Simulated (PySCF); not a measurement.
**C6H12NO+: runs on many settings**

Which settings matter for C6H12NO+ (`C#CC[N@H+](C)COC`)?

Computed with PySCF 2.14.0, with density-fitted response routines of our own, on a single molecule in the gas phase. Atoms are numbered from 0 throughout.

## (1) The starting structure

20 atoms, charge 1, multiplicity 1; geometry from: GFN2-xTB.

Bonds of the start (Å): C0–C1 1.20, C1–C2 1.45, C2–N3 1.49, N3–C4 1.47, N3–C5 1.52, C5–O6 1.36, O6–C7 1.42, C0–H8 1.05, C2–H9 1.09, C2–H10 1.09, N3–H11 1.03, C4–H12 1.09, C4–H13 1.09, C4–H14 1.09, C5–H15 1.10, C5–H16 1.10, C7–H17 1.09, C7–H18 1.09, C7–H19 1.09.

## (2) Nuclear shieldings: PBE0/pcSseg-1

The job: settings as JSON, then the geometry in Å.

```
{"job": {"kind": "nmr", "xc": "PBE0", "basis": "pcSseg-1"}, "charge": 1, "multiplicity": 1}
C      3.072410    -0.040159     1.961933
C      2.238989     0.472925     1.273732
C      1.215452     1.086044     0.449390
N      0.252107     0.064145    -0.044778
C      0.902094    -0.915629    -0.935157
C     -0.948697     0.689384    -0.742294
O     -1.867345    -0.262594    -1.068094
C     -2.850668    -0.567723    -0.083358
H      3.817359    -0.469847     2.566086
H      1.675738     1.579544    -0.411439
H      0.679195     1.836175     1.039046
H     -0.102543    -0.451924     0.769943
H      0.157149    -1.617019    -1.307810
H      1.350484    -0.397234    -1.780855
H      1.678521    -1.452947    -0.393876
H     -1.349894     1.469687    -0.079666
H     -0.575140     1.136443    -1.669949
H     -2.418282    -1.063259     0.790941
H     -3.381995     0.333829     0.229780
H     -3.550082    -1.245198    -0.566611
```

With the program's defaults for keys left out, this is: GIAO PBE0/pcSseg-1 NMR shielding, non-relativistic, gas phase.

Run with:

```bash
$ OMP_NUM_THREADS=1 python probes_run.py task.json out
```

One launch serves the whole session: the jobs run in the order shown.

Standard output:

```text
coarse grid: 16104 points
cycle   1  E = -364.8577601361  dE =  1.297e+00  |g| = 7.017e-01  |ddm| = 3.911e+00
cycle   2  E = -364.7079794046  dE =  1.498e-01  |g| = 1.127e+00  |ddm| = 1.555e+00
cycle   3  E = -364.9584446665  dE = -2.505e-01  |g| = 1.444e-01  |ddm| = 9.617e-01
cycle   4  E = -364.9610715426  dE = -2.627e-03  |g| = 9.755e-02  |ddm| = 1.546e-01
cycle   5  E = -364.9632332323  dE = -2.162e-03  |g| = 2.467e-02  |ddm| = 7.114e-02
cycle   6  E = -364.9633696998  dE = -1.365e-04  |g| = 5.153e-03  |ddm| = 2.313e-02
cycle   7  E = -364.9633752549  dE = -5.555e-06  |g| = 1.239e-03  |ddm| = 4.648e-03
final grid: 153912 points
cycle   8  E = -365.0218645972  dE = -4.896e-05  |g| = 1.188e-02  |ddm| = 4.605e-02
cycle   9  E = -365.0218476445  dE =  1.695e-05  |g| = 1.566e-02  |ddm| = 1.743e-02
cycle  10  E = -365.0218923278  dE = -4.468e-05  |g| = 1.943e-03  |ddm| = 1.058e-02
cycle  11  E = -365.0218930839  dE = -7.561e-07  |g| = 2.708e-04  |ddm| = 1.657e-03
cycle  12  E = -365.0218930881  dE = -4.157e-09  |g| = 2.251e-04  |ddm| = 3.043e-04
cycle  13  E = -365.0218930999  dE = -1.181e-08  |g| = 5.264e-05  |ddm| = 1.733e-04
cycle  14  E = -365.0218931005  dE = -6.258e-10  |g| = 1.447e-05  |ddm| = 4.258e-05
converged SCF energy = -365.0218931005

GIAO shielding tensors (ppm)
atom      isotropic    diamagn.    paramagn.     s11        s22        s33       span
  0 C       90.030     256.776    -166.746     10.206     22.710    237.175    226.970
  1 C      115.615     260.481    -144.866     24.242     27.157    295.447    271.205
  2 C      141.564     249.006    -107.442    119.332    127.727    177.633     58.301
  3 N      179.974     330.220    -150.246    150.415    182.488    207.018     56.603
  4 C      147.656     250.169    -102.513    121.034    135.323    186.610     65.575
  5 C       92.672     246.804    -154.132     61.171     92.808    124.038     62.867
  6 O      292.430     394.763    -102.333    241.581    312.622    323.087     81.507
  7 C      124.606     246.417    -121.812     84.310    104.165    185.342    101.032
  8 H       28.776      33.157      -4.380     23.815     23.944     38.570     14.756
  9 H       28.005      27.234       0.771     23.168     27.753     33.093      9.926
 10 H       27.674      27.830      -0.156     21.728     27.891     33.404     11.676
 11 H       27.467      37.009      -9.542     21.925     25.751     34.723     12.798
 12 H       27.838      30.642      -2.804     22.374     27.548     33.594     11.220
 13 H       29.346      30.265      -0.920     25.719     26.212     36.106     10.388
 14 H       27.765      30.174      -2.409     22.587     27.478     33.232     10.645
 15 H       27.109      31.370      -4.260     22.480     28.337     30.511      8.031
 16 H       26.838      30.042      -3.203     21.985     27.858     30.672      8.686
 17 H       28.142      31.263      -3.121     23.706     26.468     34.253     10.547
 18 H       27.974      27.787       0.187     24.578     25.190     34.155      9.577
 19 H       27.087      26.897       0.191     23.187     24.437     33.638     10.450
```

It took 25 s on 1 thread of Arm Neoverse V2, shared host; peak memory 0.86 GiB.

Shifts follow as δ = σ(reference) − σ, with reference shieldings (ppm) from runs at the same level and on the same kind of geometry: 1H TMS 31.72, 13C TMS 186.9, 15N NH3 267.7, 17O H2O 336.1. The references are single molecules in the gas phase, so shifts against H2O, NH3, PH3, H3PO4 or CFCl3 are not on the usual liquid scales and can be off by tens of ppm. Atoms listed in one row are averaged.

| atoms | environment | σ (ppm) | δ (ppm) |
| --- | --- | --- | --- |
| C0 | terminal alkyne carbon | 90.0 | 96.9 |
| C5 | sp3 CH2 bonded to N and O | 92.7 | 94.3 |
| C1 | alkyne carbon | 115.6 | 71.3 |
| C7 | methyl carbon bonded to O | 124.6 | 62.3 |
| C2 | propargylic sp3 CH2 bonded to N | 141.6 | 45.4 |
| C4 | methyl carbon bonded to N | 147.7 | 39.3 |
| H16 | hydrogen on an sp3 CH2 bonded to N and O | 26.84 | 4.88 |
| H15 | hydrogen on an sp3 CH2 bonded to N and O | 27.11 | 4.61 |
| H11 | hydrogen on an ammonium nitrogen | 27.47 | 4.25 |
| H10 | hydrogen on a propargylic sp3 CH2 bonded to N | 27.67 | 4.04 |
| H17, H18, H19 | hydrogen on a methyl carbon bonded to O | 27.73 | 3.98 |
| H9 | hydrogen on a propargylic sp3 CH2 bonded to N | 28.00 | 3.71 |
| H12, H13, H14 | hydrogen on a methyl carbon bonded to N | 28.32 | 3.40 |
| H8 | hydrogen on a terminal alkyne carbon | 28.78 | 2.94 |
| N3 | ammonium nitrogen | 180.0 | 87.8 |
| O6 | ether oxygen | 292.4 | 43.6 |

The run also stored atomic charges by several schemes (e):

| atoms | Mulliken | IAO | Hirshfeld | ESP fit |
| --- | --- | --- | --- | --- |
| C0 | -0.26 | -0.14 | -0.03 | -0.43 |
| C1 | 0.09 | -0.09 | -0.04 | 0.18 |
| C2 | 0.04 | -0.18 | 0.03 | -0.46 |
| N3 | -0.51 | -0.07 | 0.06 | -0.19 |
| C4 | -0.13 | -0.33 | -0.03 | -0.39 |
| C5 | 0.26 | 0.04 | 0.09 | 0.01 |
| O6 | -0.49 | -0.35 | -0.10 | -0.26 |
| C7 | -0.06 | -0.22 | -0.02 | -0.15 |

Mayer bond orders: C0–C1 2.48, C1–C2 1.11, C2–N3 0.88, N3–C4 0.88, N3–C5 0.79, C5–O6 1.05, O6–C7 0.87.

## (3) Ultraviolet spectrum: PBE0/def2-SVPD

Same as in step 2 but for these lines:

```diff
@@ -1,2 +1,2 @@
-{"job": {"kind": "nmr", "xc": "PBE0", "basis": "pcSseg-1"}, "charge": 1, "multiplicity": 1}
+{"job": {"kind": "uv", "xc": "PBE0", "basis": "def2-SVPD", "nstates": 6, "ntriplets": 2}, "charge": 1, "multiplicity": 1}
 C      3.072410    -0.040159     1.961933
```

Method: TDDFT PBE0/def2-SVPD, vertical, gas phase, core orbitals frozen in the response.

Standard output:

```text
coarse grid: 16104 points
cycle   1  E = -364.6609112383  dE =  1.223e+00  |g| = 6.737e-01  |ddm| = 1.080e+01
cycle   2  E = -364.5111163808  dE =  1.498e-01  |g| = 1.097e+00  |ddm| = 3.504e+00
cycle   3  E = -364.7584798008  dE = -2.474e-01  |g| = 1.394e-01  |ddm| = 1.857e+00
cycle   4  E = -364.7609964478  dE = -2.517e-03  |g| = 9.523e-02  |ddm| = 3.310e-01
cycle   5  E = -364.7630947777  dE = -2.098e-03  |g| = 2.405e-02  |ddm| = 1.556e-01
cycle   6  E = -364.7632293595  dE = -1.346e-04  |g| = 5.233e-03  |ddm| = 5.293e-02
cycle   7  E = -364.7632352342  dE = -5.875e-06  |g| = 1.290e-03  |ddm| = 1.064e-02
final grid: 153912 points
cycle   8  E = -364.8205243224  dE = -6.057e-05  |g| = 1.092e-02  |ddm| = 2.110e-01
cycle   9  E = -364.8205102900  dE =  1.403e-05  |g| = 1.424e-02  |ddm| = 4.285e-02
cycle  10  E = -364.8205492803  dE = -3.899e-05  |g| = 1.847e-03  |ddm| = 2.022e-02
cycle  11  E = -364.8205500028  dE = -7.225e-07  |g| = 2.476e-04  |ddm| = 2.787e-03
cycle  12  E = -364.8205500080  dE = -5.172e-09  |g| = 1.874e-04  |ddm| = 6.049e-04
cycle  13  E = -364.8205500157  dE = -7.688e-09  |g| = 6.234e-05  |ddm| = 3.357e-04
cycle  14  E = -364.8205500166  dE = -9.393e-10  |g| = 1.515e-05  |ddm| = 1.074e-04
converged SCF energy = -364.8205500166

Static polarisability (au): isotropic 78.032, principal 66.133 68.711 99.252

Singlet excitations
state   eV       nm        f      main configurations
  1   6.3115    196.4   0.00001   H->L 0.68, H->L+1 0.25
  2   6.8540    180.9   0.01715   H-1->L 0.46, H->L+2 0.27, H-1->L+1 0.09
  3   7.1762    172.8   0.00306   H-1->L+2 0.56, H-1->L+1 0.19, H-2->L+2 0.08
  4   7.4395    166.7   0.02462   H->L+1 0.54, H->L 0.22
  5   7.4776    165.8   0.01461   H-2->L 0.34, H-1->L 0.24, H-1->L+1 0.17
  6   7.7572    159.8   0.01236   H-2->L 0.51, H-1->L+1 0.20, H-1->L+2 0.09

Triplet excitations (Tamm-Dancoff, eV): 5.3117 5.7102
```

It took 42 s on 1 thread of Arm Neoverse V2, shared host; peak memory 1 GiB.

Frontier orbitals and where they lie:

| orbital | eV | atoms |
| --- | --- | --- |
| HOMO−3 | -13.96 | O6 50 %, C7 17 %, C5 9 % |
| HOMO−2 | -13.00 | O6 44 %, C7 12 %, C1 10 % |
| HOMO−1 | -12.54 | C1 34 %, C0 33 %, O6 13 % |
| HOMO | -12.36 | C0 42 %, C1 42 %, C2 7 % |
| LUMO | -4.22 | C0 15 %, H11 14 %, C2 11 % |
| LUMO+1 | -3.55 | C0 21 %, C1 20 %, N3 13 % |
| LUMO+2 | -3.27 | C0 27 %, C1 23 %, C2 12 % |

With each of the 6 states as a Gaussian band of 0.4 eV half-width at 1/e, the curve within the window shown has maxima at 166 nm (ε 2,000) L/(mol cm). Beyond the last state computed it falls off for lack of states. The curve at chosen wavelengths:

| nm | ε (L/mol/cm) |
| --- | --- |
| 154 | 450 |
| 157 | 894 |
| 159 | 1246 |
| 162 | 1731 |
| 164 | 1941 |
| 167 | 2006 |
| 169 | 1897 |
| 172 | 1618 |
| 174 | 1423 |
| 177 | 1181 |
| 179 | 1051 |
| 182 | 873 |
| 184 | 750 |
| 187 | 558 |
| 189 | 435 |
| 192 | 274 |
| 194 | 191 |
| 197 | 102 |
| 199 | 64 |
| 202 | 30 |
| 204 | 17 |
| 207 | 7 |
| 209 | 4 |
| 212 | 1 |
| 214 | 1 |
| 217 | 0 |

Further results of this job:

| property | computed |
| --- | --- |
| polarisability (Å³) | 11.56 |
| HOMO–LUMO gap (eV) | 8.13 |
| −ε(HOMO) (eV) | 12.36 |

[end of part 1 of 3]
